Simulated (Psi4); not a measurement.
# BPH3F3 (SMILES [BH3-][P+](F)(F)F) at r2SCAN/6-31G(d) (spherical functions)

Aim: the energy change on altering one bond length of BPH3F3 at r2SCAN/6-31G* (spherical functions), from 2 runs. 

Program for the calculation: Psi4 1.11.

1 further run of the same task is left out (set aside as unsound or not needed).

## 1. The structure to begin with

The species is BPH3F3 (8 atoms), meant as a singlet with charge 0. As SMILES, `[BH3-][P+](F)(F)F`. Geometry: relaxed at PBE0-D4/def2-TZVP.

Bond lengths: B1–P2 1.835 Å, P2–F3 1.542 Å, P2–F4 1.542 Å, P2–F5 1.542 Å, B1–H6 1.207 Å, B1–H7 1.207 Å, B1–H8 1.207 Å. Some angles: B1–P2–F3 117.7°, B1–P2–F4 117.7°, B1–P2–F5 117.7°, F3–P2–F4 100.1°, F3–P2–F5 100.1°, F4–P2–F5 100.1°, P2–B1–H6 102.9°, P2–B1–H7 102.9°, P2–B1–H8 102.9°, H6–B1–H7 115.1°.

## 2. The energy at r2SCAN/6-31G(d) (spherical functions)

calc.inp

```
memory 2200 mb

molecule m {
  0 1
  B     -0.079940     0.958130     0.502960
  P      0.055250    -0.662160    -0.347680
  F      0.301370    -1.910790     0.523410
  F     -1.155920    -1.141880    -1.173150
  F      1.178770    -0.833130    -1.390240
  H     -1.022770     0.798330     1.239980
  H     -0.266070     1.727350    -0.408780
  H      0.989320     1.064150     1.053500
  symmetry c1
  no_reorient
  no_com
}

set globals {
  reference            rks
  puream               true
  e_convergence        1e-09
  d_convergence        1e-08
  scf_type             pk
  dft_radial_points    99
  dft_spherical_points 590
}

result, w = energy('r2scan/6-31G*', return_wfn=True)
oeprop(w, 'QUADRUPOLE', 'MULLIKEN_CHARGES', 'WIBERG_LOWDIN_INDICES', title='R2SCAN')
print_variables()
```

On the command line:

```
psi4 calc.inp calc.out -n 1
```

calc.out:

```text
[...]
  Running in c1 symmetry.
[...]
  Nuclear repulsion =  269.858079594122273
[...]
  Multiplicity = 1
[...]
  Nalpha       = 25
  Nbeta        = 25
[...]
    Number of basis functions: 80
[...]
   @RKS iter   1:  -667.23334444861291   -8.59667e-04   7.42576e-03 ADIIS/DIIS
[...]
   @RKS iter  11:  -667.41817555081070    4.54747e-13   2.14143e-09 DIIS
[...]
    Orbital Energies [Eh]
    ---------------------
    Doubly Occupied:
       1A    -76.982260     2A    -24.577587     3A    -24.577537
       4A    -24.577535     5A     -6.670799     6A     -6.580819
       7A     -4.817473     8A     -4.817473     9A     -4.809831
      10A     -1.284345    11A     -1.231519    12A     -1.231518
      13A     -0.680202    14A     -0.564892    15A     -0.560896
      16A     -0.560895    17A     -0.480919    18A     -0.480918
      19A     -0.472800    20A     -0.444037    21A     -0.444037
      22A     -0.426672    23A     -0.322363    24A     -0.312479
      25A     -0.312478
[...]
  @RKS Final Energy:  -667.41817555081070
   => Energetics <=
    Nuclear Repulsion Energy =            269.8580795941222732
    One-Electron Energy =               -1459.7058623444604564
    Two-Electron Energy =                 582.2540450596554820
    DFT Exchange-Correlation Energy =     -59.8244378601280502
    Empirical Dispersion Energy =           0.0000000000000000
    VV10 Nonlocal Energy =                  0.0000000000000000
    Total Energy =                       -667.4181755508107017
[...]
 Multipole Moments:
 ------------------------------------------------------------------------------------
     Multipole            Electronic (a.u.)      Nuclear  (a.u.)        Total (a.u.)
 ------------------------------------------------------------------------------------
 L = 1.  Multiply by 2.5417464519 to convert [e a0] to [Debye]
 Dipole X            :         -5.7030575            5.7589593            0.0559018
 Dipole Y            :         68.3506356          -69.0205838           -0.6699482
 Dipole Z            :         35.8847007          -36.2364811           -0.3517805
 Magnitude           :                                                    0.7587523
 L = 2.  Multiply by 1.3450342976 to convert [e a0^2] to [Debye ang]
 Quadrupole XX       :       -124.4181911           98.2814498          -26.1367413
 Quadrupole XY       :         11.8904353          -11.7740232            0.1164121
[...]
  Mulliken Charges: (a.u.)
   Center  Symbol    Alpha    Beta     Spin     Total
       1     B     2.75872  2.75872  0.00000 -0.51745
       2     P     6.83227  6.83227  0.00000  1.33545
       3     F     4.65086  4.65086  0.00000 -0.30171
       4     F     4.65086  4.65086  0.00000 -0.30171
       5     F     4.65085  4.65085  0.00000 -0.30171
       6     H     0.48548  0.48548  0.00000  0.02903
       7     H     0.48547  0.48547  0.00000  0.02906
       8     H     0.48548  0.48548  0.00000  0.02904
   Total alpha = 25.00000, Total beta = 25.00000, Total charge =  0.00000
[...]
```

Run time: 42 s. Hardware: 1 thread of Intel Xeon Platinum 8259CL at 2.50GHz (Skylake/Cascade Lake), shared host; peak memory 1.4 GiB.

## 3. The distorted shape: energy and forces at r2SCAN/6-31G(d) (spherical functions)

job.json

```json
{
  "schema_name": "qcschema_input",
  "schema_version": 1,
  "molecule": {
    "schema_name": "qcschema_molecule",
    "schema_version": 2,
    "symbols": ["B", "P", "F", "F", "F", "H", "H", "H"],
    "geometry": [-1.21258434, 1.97213897, 1.93548395, -0.95711227, -1.08976537, 0.32800732, -0.49201287, -3.4493341, 1.97412885, -3.24589186, -1.99630479, -1.2319049, 2.22755246, -1.57438753, -2.62717285, -2.99427482, 1.67016074, 3.3282499, -1.56431907, 3.4257541, 0.21254506, 0.80802421, 2.17248773, 2.97585377],
    "molecular_charge": 0,
    "molecular_multiplicity": 1,
    "fix_symmetry": "c1"
  },
  "driver": "gradient",
  "model": {
    "method": "r2scan",
    "basis": "6-31G*"
  },
  "keywords": {
    "puream": true,
    "e_convergence": 1e-09,
    "d_convergence": 1e-08,
    "scf_type": "pk",
    "dft_radial_points": 99,
    "dft_spherical_points": 590,
    "scf_properties": ["DIPOLE", "MULLIKEN_CHARGES", "QUADRUPOLE"]
  }
}
```

On the command line:

```
psi4 --qcschema job.json -n 1 --memory 2200MB
```

stdout, cut to the lines that bear on the results:

```text
[...]
  Running in c1 symmetry.
[...]
  Nuclear repulsion =  244.571821579032132
[...]
  Multiplicity = 1
[...]
  Nalpha       = 25
  Nbeta        = 25
[...]
    Number of basis functions: 80
[...]
   @RKS iter   1:  -667.04559993016994   -2.43773e-01   8.77412e-03 ADIIS/DIIS
[...]
   @RKS iter  13:  -667.30065781463009    1.13687e-13   5.11794e-09 DIIS
[...]
  @RKS Final Energy:  -667.30065781463009
   => Energetics <=
    Nuclear Repulsion Energy =            244.5718215790321324
    One-Electron Energy =               -1409.6558882097428977
    Two-Electron Energy =                 557.4222601195839388
    DFT Exchange-Correlation Energy =     -59.6388513035032446
    Empirical Dispersion Energy =           0.0000000000000000
    VV10 Nonlocal Energy =                  0.0000000000000000
    Total Energy =                       -667.3006578146300853
[...]
 Multipole Moments:
[...]
  Mulliken Charges: (a.u.)
   Center  Symbol    Alpha    Beta     Spin     Total
       1     B     2.75704  2.75704  0.00000 -0.51408
       2     P     6.88413  6.88413  0.00000  1.23175
       3     F     4.63503  4.63503  0.00000 -0.27005
       4     F     4.63503  4.63503  0.00000 -0.27005
       5     F     4.68766  4.68766  0.00000 -0.37533
       6     H     0.46455  0.46455  0.00000  0.07090
       7     H     0.46828  0.46828  0.00000  0.06344
       8     H     0.46829  0.46829  0.00000  0.06342
   Total alpha = 25.00000, Total beta = 25.00000, Total charge =  0.00000
[...]
  -Total Gradient:
     Atom            X                  Y                   Z
    ------   -----------------  -----------------  -----------------
       1       -0.010157485142    -0.015616098533     0.001636550779
       2       -0.062603257171    -0.003931082443     0.051995761455
       3       -0.007270493157     0.015671244470    -0.007253571879
       4        0.010940642355     0.006059793125     0.013949220489
       5        0.065120842804    -0.007911923022    -0.059523297160
       6        0.003159327511     0.007012837795     0.000469475291
       7       -0.000153878514    -0.000499558386    -0.001508881218
       8        0.001096242892    -0.001160436320    -0.000048527216
[...]
```

The result, in JSON:

```text
{
 "driver": "gradient",
 "model": {
  "method": "r2scan",
  "basis": "6-31G*"
 },
 "success": true,
 "return_result": [-0.010157485141816063, -0.015616098532622483, 0.0016365507791685635, -0.06260325717053533, -0.003931082442676426, 0.05199576145516551, -0.007270493157163292, 0.01567124447033935, -0.00725357187925299, 0.010940642355193098, 0.0060597931252359405, 0.013949220489060138, 0.06512084280436396, -0.007911923021544521, -0.059523297160165925, 0.003159327510516702, 0.007012837794993404, 0.00046947529084129247, -0.00015387851357337098, -0.0004995583858237868, -0.0015088812184252953, 0.0010962428916914957, -0.0011604363201640176, -4.8527216086502456e-05],
 "properties": {
  "calcinfo_nbasis": 80,
  "calcinfo_nmo": 80,
  "calcinfo_nalpha": 25,
  "calcinfo_nbeta": 25,
  "calcinfo_natom": 8,
  "nuclear_repulsion_energy": 244.57182157903213,
  "return_energy": -667.3006578146301,
  "return_gradient": [-0.010157485141816063, -0.015616098532622483, 0.0016365507791685635, -0.06260325717053533, -0.003931082442676426, 0.05199576145516551, -0.007270493157163292, 0.01567124447033935, -0.00725357187925299, 0.010940642355193098, 0.0060597931252359405, 0.013949220489060138, 0.06512084280436396, -0.007911923021544521, -0.059523297160165925, 0.003159327510516702, 0.007012837794993404, 0.00046947529084129247, -0.00015387851357337098, -0.0004995583858237868, -0.0015088812184252953, 0.0010962428916914957, -0.0011604363201640176, -4.8527216086502456e-05],
  "scf_one_electron_energy": -1409.655888209743,
  "scf_two_electron_energy": 557.4222601195839,
  "scf_xc_energy": -59.638851303503245,
  "scf_dipole_moment": [-0.874764355398618, -0.29656922293072263, 0.616892340272833],
  "scf_total_energy": -667.3006578146301,
  "scf_total_gradient": [-0.010157485141816063, -0.015616098532622483, 0.0016365507791685635, -0.06260325717053533, -0.003931082442676426, 0.05199576145516551, -0.007270493157163292, 0.01567124447033935, -0.00725357187925299, 0.010940642355193098, 0.0060597931252359405, 0.013949220489060138, 0.06512084280436396, -0.007911923021544521, -0.059523297160165925, 0.003159327510516702, 0.007012837794993404, 0.00046947529084129247, -0.00015387851357337098, -0.0004995583858237868, -0.0015088812184252953, 0.0010962428916914957, -0.0011604363201640176, -4.8527216086502456e-05],
  "scf_iterations": 13
 }
}
```

It took 54 s on 1 thread of Intel Xeon Platinum 8259CL at 2.50GHz (Skylake/Cascade Lake), shared host; peak memory 1.3 GiB.

## 4. What came out

Level: r2SCAN/6-31G* (spherical functions).

| quantity | value |
| --- | --- |
| first shape: total energy | -667.41818 Eh |
| first shape: dipole moment | 1.93 D |
| first shape: HOMO energy | -8.50 eV |
| first shape: LUMO energy | -0.18 eV |
| first shape: HOMO–LUMO gap | 8.32 eV |
| distorted shape: total energy | -667.30066 Eh |
| distorted shape: dipole moment | 2.82 D |
| distorted shape: HOMO energy | -7.89 eV |
| distorted shape: LUMO energy | -4.70 eV |
| distorted shape: HOMO–LUMO gap | 3.20 eV |
| distorted shape: largest force on an atom | 4.555 eV/Å |
| energy change with the P2–F5 bond stretched from 1.542 to 2.313 Å | 3.198 eV |

In words: With the P2–F5 bond stretched from 1.542 to 2.313 Å the energy rises by 3.20 eV (309 kJ/mol). The first shape isn't relaxed at this level, so the change isn't measured from a minimum. Mulliken charges (first shape) run from -0.52 on B1 to +1.34 on P2; they depend strongly on the basis.
